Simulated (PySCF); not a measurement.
# WSF₄− (doublet): EPR parameters

What do calculations give for the EPR parameters of WSF₄− (doublet) (`[F][W-]([F])([F])([F])=[S]`)?

Computed with PySCF 2.14.0 and routines of our own; the level stands in each step. Atoms count from 0.

### Step 1. The system as given

6 atoms, charge -1, multiplicity 2; geometry from: GFN2-xTB.

### Step 2. Relaxing the molecule at PBE0-D3(BJ)/def2-SVP

What the job is given:

```
{"job": {"xc": "PBE0", "basis": "def2-SVP", "d3": "d3bj", "grid": 1, "maxiter": 30, "shake": 0.03, "kind": "geom"}, "charge": -1, "multiplicity": 2}
W      0.061490    -0.077270     0.123660
S     -0.012470    -0.020760     2.298130
F      1.771090     0.006170    -0.635780
F      0.086400     1.843720    -0.606050
F     -1.842460    -0.029840    -0.631410
F     -0.000920    -1.818040    -0.617830
```

Run with:

```bash
$ OMP_NUM_THREADS=1 python heavy_run.py task.json out
```

One launch serves the whole session: the jobs run in the order shown.

The log of the run:

```text
step   0  E = -864.00396932  max force = 0.068958
step   1  E = -864.01746933  max force = 0.039515
step   2  E = -864.02192125  max force = 0.012253
step   3  E = -864.02253303  max force = 0.003181
step   4  E = -864.02258669  max force = 0.001853
step   5  E = -864.02259845  max force = 0.000599
step   6  E = -864.02260059  max force = 0.000259
optimisation converged
```

It took 1.8 min on 1 thread of Arm Neoverse V1, shared host; peak memory 0.47 GiB.

Step by step:

```
step  energy from step 0 (eV)  largest force component (eV/Å)
   0                   0.0000                          3.5460
   1                  -0.3674                          2.0319
   2                  -0.4885                          0.6301
   3                  -0.5051                          0.1636
   4                  -0.5066                          0.0953
   5                  -0.5069                          0.0308
   6                  -0.5070                          0.0133
```

Distances of close pairs at the start and the end, largest changes first:

```
 bond  before (Å)  after (Å)  change (Å)
W0–F3       2.055      1.917      -0.138
W0–F4       2.049      1.917      -0.132
W0–F2       1.873      1.917      +0.044
W0–S1       2.176      2.150      -0.027
W0–F5       1.893      1.917      +0.024
```

The final coordinates are the input of the step that follows.

```
                         at the end point                value
  point group (found at 0.08 Å tolerance)                  C4v
rotational constants (GHz, main isotopes)  2.041, 1.674, 1.674
                                     ⟨S²⟩                0.757
```

### Step 3. EPR parameters: PBE0/pcH-1 W:dyall-v2z S:us-pcH-1, spin–orbit

What the job is given:

```
{"job": {"kind": "hepr", "xc": "PBE0", "basis": {"default": "pcH-1", "W": "dyall-v2z", "S": "us-pcH-1"}, "rel": "so"}, "charge": -1, "multiplicity": 2}
W      0.010767    -0.016385     0.060551
S      0.011241    -0.025071     2.210214
F      1.815620    -0.015422    -0.585113
F      0.011295     1.791259    -0.578689
F     -1.794856    -0.012335    -0.582636
F      0.009062    -1.818065    -0.593607
```

Level: PBE0/pcH-1 W:dyall-v2z S:us-pcH-1 EPR parameters from three collinear SCF solutions, X2C with spin-orbit coupling, screened-nuclear two-electron part, Gaussian nuclei, gas phase.

The log of the run:

```text
spin-free SCF
start: lowest of 5 solutions in x2c-SVPall, at 0.0000 0.0000 0.0000 0.0000 0.0000 Eh above it
final grid: 73752 points
cycle   1  E = -16942.3639142653  dE = -1.074e+00  |g| = 1.879e+00  |ddm| = 1.114e+00
cycle   2  E = -16942.3494645956  dE =  1.445e-02  |g| = 2.440e-01  |ddm| = 2.157e-01
cycle   3  E = -16942.2002421193  dE =  1.492e-01  |g| = 7.498e-01  |ddm| = 6.005e-01
cycle   4  E = -16942.3670040532  dE = -1.668e-01  |g| = 3.973e-02  |ddm| = 4.379e-01
cycle   5  E = -16942.3674902975  dE = -4.862e-04  |g| = 1.825e-02  |ddm| = 3.809e-02
cycle   6  E = -16942.3676407129  dE = -1.504e-04  |g| = 3.281e-03  |ddm| = 1.499e-02
cycle   7  E = -16942.3676441064  dE = -3.393e-06  |g| = 6.256e-04  |ddm| = 3.319e-03
cycle   8  E = -16942.3676442831  dE = -1.767e-07  |g| = 1.532e-04  |ddm| = 5.264e-04
cycle   9  E = -16942.3676443026  dE = -1.954e-08  |g| = 1.095e-04  |ddm| = 2.618e-04
cycle  10  E = -16942.3676443152  dE = -1.257e-08  |g| = 3.821e-05  |ddm| = 1.809e-04
cycle  11  E = -16942.3676443192  dE = -4.031e-09  |g| = 2.076e-05  |ddm| = 1.493e-04
converged SCF energy = -16942.3676443192
two-component SCF, magnetisation along principal axis 1
cycle   1  E = -16935.0606363070  dE = -1.694e+04  |FDS-SDF| = 4.286e+02
cycle   2  E = -16954.3236418589  dE = -1.926e+01  |FDS-SDF| = 1.365e+00
cycle   3  E = -16954.3276403378  dE = -3.998e-03  |FDS-SDF| = 1.117e-01
cycle   4  E = -16954.3276348147  dE =  5.523e-06  |FDS-SDF| = 1.450e-01
cycle   5  E = -16954.3282934299  dE = -6.586e-04  |FDS-SDF| = 2.202e-02
cycle   6  E = -16954.3284352468  dE = -1.418e-04  |FDS-SDF| = 1.145e-02
cycle   7  E = -16954.3285256578  dE = -9.041e-05  |FDS-SDF| = 6.019e-03
cycle   8  E = -16954.3286710215  dE = -1.454e-04  |FDS-SDF| = 2.463e-03
cycle   9  E = -16954.3286978194  dE = -2.680e-05  |FDS-SDF| = 1.311e-03
cycle  10  E = -16954.3287043159  dE = -6.497e-06  |FDS-SDF| = 9.614e-04
cycle  11  E = -16954.3287054460  dE = -1.130e-06  |FDS-SDF| = 4.011e-04
cycle  12  E = -16954.3287056826  dE = -2.367e-07  |FDS-SDF| = 1.686e-04
cycle  13  E = -16954.3287057339  dE = -5.128e-08  |FDS-SDF| = 5.339e-05
cycle  14  E = -16954.3287057375  dE = -3.591e-09  |FDS-SDF| = 2.477e-05
converged, E = -16954.3287057375
two-component SCF, magnetisation along principal axis 2
cycle   1  E = -16935.0606363069  dE = -1.694e+04  |FDS-SDF| = 4.286e+02
cycle   2  E = -16954.3236386339  dE = -1.926e+01  |FDS-SDF| = 1.365e+00
cycle   3  E = -16954.3276347546  dE = -3.996e-03  |FDS-SDF| = 1.117e-01
cycle   4  E = -16954.3276343653  dE =  3.892e-07  |FDS-SDF| = 1.449e-01
cycle   5  E = -16954.3282963111  dE = -6.619e-04  |FDS-SDF| = 2.206e-02
cycle   6  E = -16954.3284451761  dE = -1.489e-04  |FDS-SDF| = 1.151e-02
cycle   7  E = -16954.3285418990  dE = -9.672e-05  |FDS-SDF| = 6.215e-03
cycle   8  E = -16954.3287105654  dE = -1.687e-04  |FDS-SDF| = 2.770e-03
cycle   9  E = -16954.3287490305  dE = -3.847e-05  |FDS-SDF| = 1.512e-03
cycle  10  E = -16954.3287595403  dE = -1.051e-05  |FDS-SDF| = 1.054e-03
cycle  11  E = -16954.3287611564  dE = -1.616e-06  |FDS-SDF| = 4.983e-04
cycle  12  E = -16954.3287616447  dE = -4.883e-07  |FDS-SDF| = 2.675e-04
cycle  13  E = -16954.3287618885  dE = -2.438e-07  |FDS-SDF| = 1.613e-04
cycle  14  E = -16954.3287619939  dE = -1.054e-07  |FDS-SDF| = 1.202e-04
cycle  15  E = -16954.3287620687  dE = -7.480e-08  |FDS-SDF| = 8.594e-05
cycle  16  E = -16954.3287621113  dE = -4.264e-08  |FDS-SDF| = 6.879e-05
cycle  17  E = -16954.3287621195  dE = -8.164e-09  |FDS-SDF| = 3.481e-05
converged, E = -16954.3287621195
two-component SCF, magnetisation along principal axis 3
cycle   1  E = -16935.0606363068  dE = -1.694e+04  |FDS-SDF| = 4.286e+02
cycle   2  E = -16954.3236386347  dE = -1.926e+01  |FDS-SDF| = 1.365e+00
cycle   3  E = -16954.3276347280  dE = -3.996e-03  |FDS-SDF| = 1.117e-01
cycle   4  E = -16954.3276342952  dE =  4.327e-07  |FDS-SDF| = 1.450e-01
cycle   5  E = -16954.3282962217  dE = -6.619e-04  |FDS-SDF| = 2.206e-02
cycle   6  E = -16954.3284450502  dE = -1.488e-04  |FDS-SDF| = 1.151e-02
cycle   7  E = -16954.3285417397  dE = -9.669e-05  |FDS-SDF| = 6.214e-03
cycle   8  E = -16954.3287102883  dE = -1.685e-04  |FDS-SDF| = 2.768e-03
cycle   9  E = -16954.3287486793  dE = -3.839e-05  |FDS-SDF| = 1.510e-03
cycle  10  E = -16954.3287591443  dE = -1.046e-05  |FDS-SDF| = 1.052e-03
cycle  11  E = -16954.3287607479  dE = -1.604e-06  |FDS-SDF| = 4.961e-04
cycle  12  E = -16954.3287612280  dE = -4.801e-07  |FDS-SDF| = 2.650e-04
cycle  13  E = -16954.3287614653  dE = -2.373e-07  |FDS-SDF| = 1.593e-04
cycle  14  E = -16954.3287615672  dE = -1.019e-07  |FDS-SDF| = 1.188e-04
cycle  15  E = -16954.3287616395  dE = -7.235e-08  |FDS-SDF| = 8.513e-05
cycle  16  E = -16954.3287616817  dE = -4.212e-08  |FDS-SDF| = 6.786e-05
cycle  17  E = -16954.3287616898  dE = -8.135e-09  |FDS-SDF| = 3.484e-05
converged, E = -16954.3287616898

g tensor 1.53763 1.60973 1.61054   isotropic 1.58597

Hyperfine (MHz)
atom isotope      a_iso        A1        A2        A3
  0   183W     -287.13    -425.39    -218.12    -217.87
  1    33S       -3.82      -6.65      -6.64       1.84
  2    19F       30.00    -165.82      58.42     197.40
  3    19F       30.10    -165.28      58.96     196.63
  4    19F       29.96    -165.89      58.43     197.35
  5    19F       30.14    -165.26      58.91     196.76

Field gradients (au) and densities at the nuclei (bohr^-3)
atom        Vxx        Vyy        Vzz        centre      nuclear mean
  0 W     -2.7056    -2.7276     5.4331    1428071.507    1323977.657
  1 S     -0.0188    -0.0199     0.0388       2912.125       2909.490
  2 F     -0.1268    -0.9430     1.0698        451.532        451.512
  3 F     -0.1275    -0.9440     1.0715        451.532        451.512
  4 F     -0.1270    -0.9432     1.0702        451.532        451.512
  5 F     -0.1267    -0.9442     1.0708        451.532        451.512
without picture change
  0 W                            6.4042                   3648603.040
```

Wall time 17 min (1 thread of Arm Neoverse V1, shared host); peak memory 1.6 GiB.

Key values:

```
quantity   value
  g(iso)  1.5860
```

Mulliken spin populations:

```
atom  value (e)
  W0       1.02
  S1      -0.12
  F2       0.02
  F3       0.02
  F4       0.02
  F5       0.02
```

### Step 4. EPR parameters: PBE0/pcH-1 W:dyall-v2z S:us-pcH-1, spin-free

What the job is given:

```
{"job": {"kind": "hepr", "xc": "PBE0", "basis": {"default": "pcH-1", "W": "dyall-v2z", "S": "us-pcH-1"}, "rel": "sf"}, "charge": -1, "multiplicity": 2}
W      0.010767    -0.016385     0.060551
S      0.011241    -0.025071     2.210214
F      1.815620    -0.015422    -0.585113
F      0.011295     1.791259    -0.578689
F     -1.794856    -0.012335    -0.582636
F      0.009062    -1.818065    -0.593607
```

Level: PBE0/pcH-1 W:dyall-v2z S:us-pcH-1 EPR parameters from three collinear SCF solutions, X2C without spin-orbit coupling, Gaussian nuclei, gas phase.

The log of the run:

```text
spin-free SCF
start: lowest of 5 solutions in x2c-SVPall, at 0.0000 0.0000 0.0000 0.0000 0.0000 Eh above it
final grid: 73752 points
cycle   1  E = -16942.3639142653  dE = -1.074e+00  |g| = 1.879e+00  |ddm| = 1.114e+00
cycle   2  E = -16942.3494645956  dE =  1.445e-02  |g| = 2.440e-01  |ddm| = 2.157e-01
cycle   3  E = -16942.2002421193  dE =  1.492e-01  |g| = 7.498e-01  |ddm| = 6.005e-01
cycle   4  E = -16942.3670040532  dE = -1.668e-01  |g| = 3.973e-02  |ddm| = 4.379e-01
cycle   5  E = -16942.3674902975  dE = -4.862e-04  |g| = 1.825e-02  |ddm| = 3.809e-02
cycle   6  E = -16942.3676407129  dE = -1.504e-04  |g| = 3.281e-03  |ddm| = 1.499e-02
cycle   7  E = -16942.3676441064  dE = -3.393e-06  |g| = 6.256e-04  |ddm| = 3.319e-03
cycle   8  E = -16942.3676442831  dE = -1.767e-07  |g| = 1.532e-04  |ddm| = 5.264e-04
cycle   9  E = -16942.3676443026  dE = -1.954e-08  |g| = 1.095e-04  |ddm| = 2.618e-04
cycle  10  E = -16942.3676443152  dE = -1.257e-08  |g| = 3.821e-05  |ddm| = 1.809e-04
cycle  11  E = -16942.3676443192  dE = -4.031e-09  |g| = 2.076e-05  |ddm| = 1.493e-04
converged SCF energy = -16942.3676443192
two-component SCF, magnetisation along principal axis 1
cycle   1  E = -16942.3676443208  dE = -1.694e+04  |FDS-SDF| = 2.936e-05
cycle   2  E = -16942.3676443211  dE = -2.619e-10  |FDS-SDF| = 5.221e-05
converged, E = -16942.3676443211
two-component SCF, magnetisation along principal axis 2
cycle   1  E = -16942.3676443206  dE = -1.694e+04  |FDS-SDF| = 2.936e-05
cycle   2  E = -16942.3676443208  dE = -1.455e-10  |FDS-SDF| = 5.221e-05
converged, E = -16942.3676443208
two-component SCF, magnetisation along principal axis 3
cycle   1  E = -16942.3676443207  dE = -1.694e+04  |FDS-SDF| = 2.936e-05
cycle   2  E = -16942.3676443207  dE =  0.000e+00  |FDS-SDF| = 5.221e-05
converged, E = -16942.3676443207

g tensor 2.00256 2.00256 2.00298   isotropic 2.00270

Hyperfine (MHz)
atom isotope      a_iso        A1        A2        A3
  0   183W     -205.08    -282.44    -166.42    -166.37
  1    33S       -2.80      -5.34      -5.33       2.28
  2    19F       38.26     -75.68     -46.30     236.74
  3    19F       38.15     -75.58     -46.08     236.11
  4    19F       38.23     -75.71     -46.30     236.71
  5    19F       38.14     -75.61     -46.15     236.18

Field gradients (au) and densities at the nuclei (bohr^-3)
atom        Vxx        Vyy        Vzz        centre      nuclear mean
  0 W     -2.7535    -2.7752     5.5287    1421318.423    1317345.194
  1 S     -0.0062    -0.0072     0.0134       2912.133       2909.499
  2 F     -0.1142    -0.9599     1.0741        451.529        451.509
  3 F     -0.1150    -0.9609     1.0758        451.529        451.510
  4 F     -0.1144    -0.9601     1.0745        451.529        451.509
  5 F     -0.1141    -0.9610     1.0751        451.530        451.510
without picture change
  0 W                            6.5471                   3649093.184
```

Wall time 4.7 min (1 thread of Arm Neoverse V1, shared host); peak memory 1.5 GiB.

From this job:

```
quantity   value
  g(iso)  2.0027
```

### Step 5. What came out

```
                                                      quantity                                         value
                                                   point group                                           C4v
                          rotational constants (main isotopes)                          2.04, 1.67, 1.67 GHz
g(iso) (step 3, PBE0/pcH-1 W:dyall-v2z S:us-pcH-1, spin–orbit)                                        1.5860
a(iso) (step 3, PBE0/pcH-1 W:dyall-v2z S:us-pcH-1, spin–orbit)  183W W0 -287.1, 19F F5 30.1, 19F F3 30.1 MHz
 g(iso) (step 4, PBE0/pcH-1 W:dyall-v2z S:us-pcH-1, spin-free)                                        2.0027
 a(iso) (step 4, PBE0/pcH-1 W:dyall-v2z S:us-pcH-1, spin-free)  183W W0 -205.1, 19F F2 38.3, 19F F4 38.2 MHz
```

The start was shaken at random, so part of the energy gained undoes that. Over 6 steps the energy fell by 0.507 eV; of the close pairs, W0–F3 changed most, 2.055 to 1.917 Å. Without spin-orbit coupling g stays near the free electron's, so those rows hold no g shift.
